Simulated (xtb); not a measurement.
**GFN2-xTB run of C3H10SSi2 (SMILES CS[SiH]1CC[SiH2]1)**

Wanted: a geometry optimisation of C3H10SSi2. 

The results are computed with xtb 6.7.1 later snapshot.

6 further runs of the same task are left out: 6 set aside as unsound or not needed.

### 1 The system as given

C3H10SSi2: 16 atoms, total charge 0, spin state singlet. As SMILES, `CS[SiH]1CC[SiH2]1`. The coordinates come from a GFN2-xTB relaxation. This is one conformer, not always the lowest. The run starts from this shape.

Bond lengths: C1–S2 1.820 Å, S2–Si3 2.163 Å, Si3–C4 1.932 Å, C4–C5 1.550 Å, Si3–Si6 2.332 Å, C5–Si6 1.928 Å, C1–H7 1.085 Å, C1–H8 1.085 Å, C1–H9 1.085 Å, Si3–H10 1.461 Å, C4–H11 1.089 Å, C4–H12 1.090 Å, C5–H13 1.089 Å, C5–H14 1.089 Å, Si6–H15 1.471 Å, Si6–H16 1.466 Å. Some angles: C1–S2–Si3 100.1°, S2–Si3–C4 114.5°, S2–Si3–Si6 120.1°, C4–Si3–Si6 78.7°, Si3–C4–C5 101.0°, C4–C5–Si6 102.4°, Si3–Si6–C5 78.0°, S2–C1–H7 109.7°, S2–C1–H8 109.7°, S2–C1–H9 107.0°.

### 2 A geometry optimisation at GFN2-xTB

File coord:

```
$coord
      1.666114832299     -3.168201436980      3.078401651538  c
      4.024115090607     -0.703374960847      2.644728403198  s
      1.979299142933      1.813154422056      0.156582706686  si
      0.598136112967      0.210099750536     -2.817978494303  c
     -2.271772055241      0.618734127725     -2.392204301164  c
     -2.339310866935      2.470079914760      0.744476504058  si
     -0.027344337023     -2.365578060068      3.911827564282  h
      1.236032063595     -4.039667536613      1.273316360034  h
      2.480435613923     -4.558699714002      4.345670887973  h
      3.948129203136      3.688046196603     -0.321782564501  h
      1.226111001441      1.116072249204     -4.555336001500  h
      1.058567883232     -1.786962817969     -3.020670518431  h
     -3.269112812035     -1.179623738775     -2.292559042612  h
     -3.114457625996      1.650656872599     -3.959939991415  h
     -3.833630697245      1.203906719477      2.717180502816  h
     -3.361312549656      5.031339115032      0.488286333342  h
$end
```

Launch:

```console
$ xtb coord -c 0 -o vtight > run.log 2> xtb.err
```

Standard output:

```text
* xtb version 6.7.1
[...]
          :  # basis functions                  52          :
[...]
          :  # electrons                        36          :
[...]
          :  Hamiltonian                  GFN2-xTB          :
[...]
          :  net charge                          0          :
          :  unpaired electrons                  0          :
[...]
   *** convergence criteria satisfied after 15 iterations ***
[...]
   *** GEOMETRY OPTIMIZATION CONVERGED AFTER 33 ITERATIONS ***
[...]
   *** convergence criteria satisfied after 3 iterations ***
[...]
         ::                     SUMMARY                     ::
         :::::::::::::::::::::::::::::::::::::::::::::::::::::
         :: total energy             -18.201373656903 Eh    ::
         :: gradient norm              0.000062976816 Eh/a0 ::
         :: HOMO-LUMO gap              3.592419489171 eV    ::
         ::.................................................::
         :: SCC energy               -18.400856689668 Eh    ::
         :: -> isotropic ES            0.031572444960 Eh    ::
         :: -> anisotropic ES          0.000491376741 Eh    ::
         :: -> anisotropic XC          0.008435607245 Eh    ::
         :: -> dispersion             -0.012885477272 Eh    ::
         :: repulsion energy           0.199483032765 Eh    ::
         :: add. restraining           0.000000000000 Eh    ::
         :: total charge              -0.000000000000 e     ::
         :::::::::::::::::::::::::::::::::::::::::::::::::::::
[...]
        18        2.0000           -0.3538370              -9.6284 (HOMO)
        19                         -0.2218180              -6.0360 (LUMO)
[...]
     #   Z          covCN         q      C6AA      α(0)
     1   6          3.745    -0.041    21.380     6.596
     2  16          1.843    -0.370   157.309    21.110
     3  14          3.685     0.427    99.076    19.068
     4   6          3.759    -0.160    23.662     6.935
     5   6          3.779    -0.169    23.804     6.951
     6  14          3.708     0.379   100.165    19.165
     7   1          0.925     0.040     2.452     2.449
     8   1          0.925     0.042     2.426     2.436
     9   1          0.925     0.058     2.220     2.330
    10   1          0.919    -0.071     4.638     3.368
    11   1          0.925     0.015     2.814     2.623
    12   1          0.924     0.017     2.783     2.609
    13   1          0.925     0.013     2.845     2.638
    14   1          0.925     0.007     2.935     2.679
[...]
molecular dipole:
                 x           y           z       tot (Debye)
 q only:       -0.801       0.458       0.186
   full:       -1.056       0.098      -0.249       2.769
molecular quadrupole (traceless):
[...]
          | TOTAL ENERGY              -18.201373656903 Eh   |
          | GRADIENT NORM               0.000062976816 Eh/α |
          | HOMO-LUMO GAP               3.592419489171 eV   |
           -------------------------------------------------
[...]
```

Standard error:

```text
normal termination of xtb
```

It took 0.34 s on 1 thread of Arm Neoverse V1, shared host.

The path in brief:

```tsv
step	energy from the first frame kept (eV)
0	0.0000
2	-0.0001
4	-0.0003
6	-0.0010
8	-0.0016
10	-0.0034
12	-0.0041
14	-0.0042
16	-0.0044
18	-0.0047
20	-0.0052
22	-0.0054
24	-0.0055
26	-0.0056
28	-0.0057
30	-0.0057
32	-0.0057
```

After the run. Bond lengths: C1–S2 1.820 Å, S2–Si3 2.162 Å, Si3–C4 1.930 Å, C4–C5 1.547 Å, Si3–Si6 2.333 Å, C5–Si6 1.925 Å, C1–H7 1.086 Å, C1–H8 1.085 Å, C1–H9 1.085 Å, Si3–H10 1.461 Å, C4–H11 1.089 Å, C4–H12 1.091 Å, C5–H13 1.089 Å, C5–H14 1.090 Å, Si6–H15 1.471 Å, Si6–H16 1.465 Å. Some angles: C1–S2–Si3 100.5°, S2–Si3–C4 115.8°, S2–Si3–Si6 122.2°, C4–Si3–Si6 78.2°, Si3–C4–C5 100.2°, C4–C5–Si6 101.9°, Si3–Si6–C5 77.3°, S2–C1–H7 109.7°, S2–C1–H8 109.8°, S2–C1–H9 106.9°.

### 3 Summary of results

At GFN2-xTB:

| quantity | value |
| --- | --- |
| total energy at the end | -18.20137 Eh |
| dipole moment | 2.77 D |
| HOMO energy | -9.63 eV |
| LUMO energy | -6.04 eV |
| HOMO–LUMO gap | 3.59 eV |
| dispersion energy | -33.83 kJ/mol |
| mean polarisability (D4 model) | 108.2 bohr³ |

What this shows: At the final geometry: Bond lengths: C1–S2 1.820 Å, S2–Si3 2.162 Å, Si3–C4 1.930 Å, C4–C5 1.547 Å, Si3–Si6 2.333 Å, C5–Si6 1.925 Å, C1–H7 1.086 Å, C1–H8 1.085 Å, C1–H9 1.085 Å, Si3–H10 1.461 Å, C4–H11 1.089 Å, C4–H12 1.091 Å, C5–H13 1.089 Å, C5–H14 1.090 Å, Si6–H15 1.471 Å, Si6–H16 1.465 Å. Some angles: C1–S2–Si3 100.5°, S2–Si3–C4 115.8°, S2–Si3–Si6 122.2°, C4–Si3–Si6 78.2°, Si3–C4–C5 100.2°, C4–C5–Si6 101.9°, Si3–Si6–C5 77.3°, S2–C1–H7 109.7°, S2–C1–H8 109.8°, S2–C1–H9 106.9°. The optimisation took 33 steps and changed the energy by -0.006 eV.
